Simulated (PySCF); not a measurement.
# SnTe (SMILES [Sn][Te]) at wB97X-V/STO-6G

Aim: the vertical singlet–triplet gap of SnTe at wB97X-V/STO-6G, from 2 runs. 

Program for the calculation: PySCF 2.14.0.

8 further runs of the same task are left out: 8 set aside as unsound or not needed.

### 1 The system as given

SnTe has 2 atoms, charge 0, and is taken as a singlet. SMILES: `[Sn][Te]`. The coordinates come from a PBE0-D4/def2-TZVP relaxation.

Bond lengths: Sn1–Te2 2.518 Å.

### 2 The energy at wB97X-V/STO-6G

File calc.py:

```python
from pyscf import gto, dft

mol = gto.M(
    atom='''
Sn     0.000000     0.000000     0.017839
Te     0.000000     0.000000     4.775962
''',
    basis='sto-6g',
    max_memory=1860,
    verbose=3,
    unit='bohr',
)

ks = dft.RKS(mol)
ks.xc = 'wb97x-v'
ks.conv_tol = 1e-10
ks.nlcgrids.level = 1
ks.grids.level = 5
ks.kernel()
if not ks.converged:
    ks = ks.newton().run(ks.mo_coeff, ks.mo_occ)

etot = ks.e_tot
print('E(%s) = %.9f' % ('WB97X-V', etot))
```

Launch:

```console
OMP_NUM_THREADS=1 python calc.py
```

What it wrote:

```text
converged SCF energy = -12578.8826975366
E(WB97X-V) = -12578.882697537
```

Run time: 76 s. Hardware: 1 thread of Arm Neoverse V1, shared host; peak memory 0.31 GiB.

### 3 The triplet

File input.py:

```python
from pyscf import gto, dft

molecule = gto.M(
    atom='''
Sn     0.000000     0.000000     0.009440
Te     0.000000     0.000000     2.527330
''',
    basis='sto-6g',
    max_memory=1860,
    verbose=3,
    charge=0,
    spin=2,
)

myscf = dft.UKS(molecule)
myscf.xc = 'wb97x-v'
myscf.nlcgrids.level = 1
myscf.conv_tol = 1e-10
myscf.grids.level = 5
myscf.kernel()
if not myscf.converged:
    myscf = myscf.newton().run(myscf.mo_coeff, myscf.mo_occ)

e_tot = myscf.e_tot
print(f'total energy: {e_tot:.8f} hartree')
```

Launch:

```console
OMP_NUM_THREADS=1 python input.py
```

What it wrote:

```text
WARN: HOMO -0.507695832658734 >= LUMO -0.701483987613128

converged SCF energy = -12578.7960257913  <S^2> = 2.0315003  2S+1 = 3.0209272
total energy: -12578.79602579 hartree
```

Run time: 1.9 min. Hardware: 1 thread of Arm Neoverse V1, shared host; peak memory 0.32 GiB.

### 4 What came out

At wB97X-V/STO-6G:

| quantity | value |
| --- | --- |
| singlet: total energy | -12578.88270 Eh |
| singlet: dipole moment | 3.62 D |
| singlet: HOMO energy | -6.12 eV |
| singlet: LUMO energy | 2.30 eV |
| singlet: HOMO–LUMO gap | 8.42 eV |
| triplet: total energy | -12578.79603 Eh |
| triplet: dipole moment | 4.82 D |
| triplet: HOMO energy (highest over α and β) | -3.78 eV |
| triplet: LUMO energy (lowest over α and β) | -0.23 eV |
| triplet: ⟨S²⟩ | 2.032 |
| vertical energy of the triplet above the singlet | 2.358 eV |

What this shows: At this shape the triplet lies 2.36 eV (54 kcal/mol) above the singlet. In a minimal basis such a difference can be off by several eV, whatever the method. Relativity is left out (singlet) although the molecule holds a heavy atom. Relativity is left out (triplet) although the molecule holds a heavy atom.
